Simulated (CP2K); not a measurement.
# GeTe (SMILES [Ge][Te]) at PBE0/TZV2P-MOLOPT-PBE0-GTH (core potential)

Aim: the vertical singlet–triplet gap of GeTe at PBE0/TZV2P-MOLOPT-PBE0-GTH (core potential), from 2 runs. 

The results are computed with CP2K 2026.2.

15 further runs of the same task are left out: 10 that didn't finish, 5 set aside as unsound or not needed.

### 1 The molecule

GeTe has 2 atoms, charge 0, and is taken as a singlet. SMILES: `[Ge][Te]`. Geometry: the measured bond length.

Bond lengths: Ge1–Te2 2.340 Å.

### 2 The energy at PBE0/TZV2P-MOLOPT-PBE0-GTH (core potential)

File run.inp:

```
&GLOBAL
  PROJECT run
  RUN_TYPE ENERGY
  PRINT_LEVEL MEDIUM
&END
&FORCE_EVAL
  METHOD QUICKSTEP
  &DFT
    BASIS_SET_FILE_NAME BASIS_MOLOPT_UZH
    BASIS_SET_FILE_NAME BASIS_ADMM_UZH
    POTENTIAL_FILE_NAME POTENTIAL_UZH
    CHARGE 0
    MULTIPLICITY 1
    &QS
      METHOD GPW
      EPS_DEFAULT 1.0E-10
    &END
    ! plane-wave cutoff in Ry
    &MGRID
      CUTOFF 400
      REL_CUTOFF 50
      NGRIDS 4
    &END
    ! no periodic images
    &POISSON
      PERIODIC NONE
      POISSON_SOLVER MULTIPOLE
    &END
    &SCF
      SCF_GUESS ATOMIC
      EPS_SCF 1.0E-06
      MAX_SCF 80
      ADDED_MOS 10
      &DIAGONALIZATION
        ALGORITHM STANDARD
      &END
      &MIXING
        METHOD DIRECT_P_MIXING
        ALPHA 0.4
      &END
    &END
    &XC
      &XC_FUNCTIONAL
        &PBE
          SCALE_X 0.75
          SCALE_C 1.0
        &END
      &END
      ! exact exchange
      &HF
        FRACTION 0.25
        &SCREENING
          EPS_SCHWARZ 1.0E-09
          SCREEN_ON_INITIAL_P F
        &END
        &INTERACTION_POTENTIAL
          POTENTIAL_TYPE COULOMB
        &END
        &MEMORY
          MAX_MEMORY 1050
        &END
      &END
    &END
    &AUXILIARY_DENSITY_MATRIX_METHOD
      ADMM_TYPE ADMMS
      EXCH_CORRECTION_FUNC PBEX
    &END
    ! extra output
    &PRINT
      &MOMENTS
        PERIODIC F
        REFERENCE COM
        MAX_MOMENT 1
      &END
      &MO ON
        ENERGIES T
        OCCUPATION_NUMBERS T
        NDIGITS 6
        &EACH
          QS_SCF 0
        &END
        ADD_LAST NUMERIC
      &END
      &HIRSHFELD OFF
      &END
    &END
  &END
  ! structure
  &SUBSYS
    ! box in angstrom
    &CELL
      ABC [angstrom] 7 7 9.3
      PERIODIC NONE
    &END
    &COORD
      Ge     0.000000     0.000000     0.000000
      Te     0.000000     0.000000     2.340165
    &END
    &TOPOLOGY
      &CENTER_COORDINATES
      &END
    &END
    &KIND Ge
      BASIS_SET ORB TZV2P-MOLOPT-PBE0-GTH-q4
      BASIS_SET AUX_FIT admm-tzp-q4
      POTENTIAL GTH-PBE0-q4
    &END
    &KIND Te
      BASIS_SET ORB TZV2P-MOLOPT-PBE0-GTH-q6
      BASIS_SET AUX_FIT admm-tzp-q6
      POTENTIAL GTH-PBE0-q6
    &END
  &END
&END
```

On the command line:

```console
OMP_NUM_THREADS=1 cp2k.psmp -i run.inp > run.out 2>&1
```

The log of the run:

```text
CP2K| version string:                                       CP2K version 2026.2
[...]
 GLOBAL| Method name                                                        CP2K
[...]
 GLOBAL| Run type                                                         ENERGY
[...]
 DFT| Spin restricted Kohn-Sham (RKS) calculation                            RKS
 DFT| Multiplicity                                                             1
[...]
 DFT| Charge                                                                   0
[...]
 FUNCTIONAL| PBE:
 QS| Method:                                                                 GPW
[...]
 QS| Density cutoff [a.u.]:                                                200.0
[...]
 QS| Relative density cutoff [a.u.]:                                        25.0
[...]
                             - Atoms:                                          2
[...]
                             - Spherical basis functions:                     58
[...]
 Number of electrons:                                                         10
[...]
     1 P_Mix/Diag. 0.40E+00    1.6     1.81833357       -11.6103728809 -1.16E+01
[...]
    17 DIIS/Diag.  0.57E-06    1.2     0.00000049       -12.0740053362 -4.80E-12
  *** SCF run converged in    17 steps ***
[...]
  Overlap energy of the core charge distribution:               0.00000008696382
  Self energy of the core charge distribution:                -26.18307951089485
  Core Hamiltonian energy:                                      5.38934339380716
  Hartree energy:                                              11.54739544579333
  Exchange-correlation energy:                                 -2.20889773183170
  Hartree-Fock Exchange energy:                                -0.61876702004820
  Total energy:                                               -12.07400533621044
[...]
                     Mulliken Population Analysis
 #  Atom  Element  Kind  Atomic population                           Net charge
       1     Ge       1          3.935659                              0.064341
       2     Te       2          6.064341                             -0.064341
 # Total charge                             10.000000                  0.000000
[...]
  Dipole moment [Debye]
    X= -0.1999544E-06 Y=  0.2917893E-06 Z= -0.1262823E+01  Total=      1.2628232
 ENERGY| Total FORCE_EVAL ( QS ) energy [hartree]            -12.074005336210444
[...]
```

Run time: 23 s. Hardware: 1 thread of Arm Neoverse V1, shared host; peak memory 0.55 GiB.

### 3 The triplet, same level

File mol.inp:

```
&GLOBAL
 PROJECT_NAME mol
 RUN_TYPE ENERGY
 PRINT_LEVEL MEDIUM
&END

&FORCE_EVAL
 METHOD QUICKSTEP
 &DFT
  BASIS_SET_FILE_NAME BASIS_MOLOPT_UZH
  BASIS_SET_FILE_NAME BASIS_ADMM_UZH
  POTENTIAL_FILE_NAME POTENTIAL_UZH
  MULTIPLICITY 3
  UKS T
  &QS
   METHOD GPW
   EPS_DEFAULT 1.0E-10
  &END
  &MGRID
   CUTOFF 400
   REL_CUTOFF 50
   NGRIDS 4
  &END
  ! isolated system
  &POISSON
   PERIODIC NONE
   POISSON_SOLVER MULTIPOLE
  &END
  &SCF
   SCF_GUESS ATOMIC
   EPS_SCF 1.0E-06
   MAX_SCF 100
   ADDED_MOS 5
   &DIAGONALIZATION
    ALGORITHM STANDARD
   &END
   &MIXING
    METHOD DIRECT_P_MIXING
    ALPHA 0.4
   &END
  &END
  ! exchange and correlation
  &XC
   &XC_FUNCTIONAL
    &PBE
     SCALE_X 0.75
     SCALE_C 1.0
    &END
   &END
   ! exact exchange
   &HF
    FRACTION 0.25
    &SCREENING
     EPS_SCHWARZ 1.0E-09
    &END
    &MEMORY
     MAX_MEMORY 1050
    &END
   &END
  &END
  &AUXILIARY_DENSITY_MATRIX_METHOD
   ADMM_TYPE ADMMS
   EXCH_CORRECTION_FUNC PBEX
  &END
  ! extra output
  &PRINT
   &MOMENTS
    PERIODIC F
    REFERENCE COM
    MAX_MOMENT 1
   &END
   &MO ON
    ENERGIES T
    OCCUPATION_NUMBERS T
    NDIGITS 6
    &EACH
     QS_SCF 0
    &END
    ADD_LAST NUMERIC
   &END
   &HIRSHFELD OFF
   &END
  &END
 &END
 &SUBSYS
  ! box in angstrom
  &CELL
   ABC 7 7 9.3
   PERIODIC NONE
  &END
  &COORD
   Ge     0.000000     0.000000     0.000000
   Te     0.000000     0.000000     2.340165
  &END
  &TOPOLOGY
   &CENTER_COORDINATES
   &END
  &END
  &KIND Ge
   BASIS_SET ORB TZV2P-MOLOPT-PBE0-GTH-q4
   BASIS_SET AUX_FIT admm-tzp-q4
   POTENTIAL GTH-PBE0-q4
  &END
  &KIND Te
   BASIS_SET ORB TZV2P-MOLOPT-PBE0-GTH-q6
   BASIS_SET AUX_FIT admm-tzp-q6
   POTENTIAL GTH-PBE0-q6
  &END
 &END
&END
```

On the command line:

```console
OMP_NUM_THREADS=1 cp2k.psmp -i mol.inp > mol.out 2>&1
```

The log of the run:

```text
CP2K| version string:                                       CP2K version 2026.2
[...]
 GLOBAL| Method name                                                        CP2K
[...]
 GLOBAL| Run type                                                         ENERGY
[...]
 DFT| Spin unrestricted (spin-polarized) Kohn-Sham calculation               UKS
 DFT| Multiplicity                                                             3
[...]
 DFT| Charge                                                                   0
[...]
 FUNCTIONAL| PBE:
 QS| Method:                                                                 GPW
[...]
 QS| Density cutoff [a.u.]:                                                200.0
[...]
 QS| Relative density cutoff [a.u.]:                                        25.0
[...]
                             - Atoms:                                          2
[...]
                             - Spherical basis functions:                     58
[...]
 Number of electrons:                                                          6
[...]
     1 P_Mix/Diag. 0.40E+00    3.5     0.39971189       -11.7568482907 -1.18E+01
[...]
    93 DIIS/Diag.  0.13E-06    3.2     0.00000098       -11.9942150429  1.87E-12
  *** SCF run converged in    93 steps ***
[...]
  Overlap energy of the core charge distribution:               0.00000008696382
  Self energy of the core charge distribution:                -26.18307951089485
  Core Hamiltonian energy:                                      5.55632127867045
  Hartree energy:                                              11.50401783462796
  Exchange-correlation energy:                                 -2.23477329931570
  Hartree-Fock Exchange energy:                                -0.63670143299816
  Total energy:                                               -11.99421504294648
[...]
  Ideal and single determinant S**2 :                    2.000000       2.009322
[...]
                     Mulliken Population Analysis
 #  Atom  Element  Kind  Atomic population (alpha,beta) Net charge  Spin moment
       1     Ge       1         2.510666     1.537706    -0.048372     0.972961
       2     Te       2         3.489334     2.462294     0.048372     1.027039
 # Total charge and spin        6.000000     4.000000    -0.000000     2.000000
[...]
  Dipole moment [Debye]
    X=  0.4605276E-05 Y= -0.4679161E-05 Z=  0.5748287E+00  Total=      0.5748287
 ENERGY| Total FORCE_EVAL ( QS ) energy [hartree]            -11.994215042946479
[...]
```

Wall time 5 min (1 thread of Arm Neoverse V1, shared host); peak memory 0.71 GiB.

### 4 Outcome

Level: PBE0/TZV2P-MOLOPT-PBE0-GTH (core potential).

| quantity | value |
| --- | --- |
| singlet: total energy | -12.07401 Eh |
| singlet: dipole moment | 1.26 D |
| singlet: HOMO energy | -6.74 eV |
| singlet: LUMO energy | -2.34 eV |
| singlet: HOMO–LUMO gap | 4.40 eV |
| triplet: total energy | -11.99422 Eh |
| triplet: dipole moment | 0.57 D |
| triplet: HOMO energy (highest over α and β) | -4.50 eV |
| triplet: ⟨S²⟩ | 2.009 |
| vertical energy of the triplet above the singlet | 2.171 eV |

At this shape the triplet lies 2.17 eV (50 kcal/mol) above the singlet.
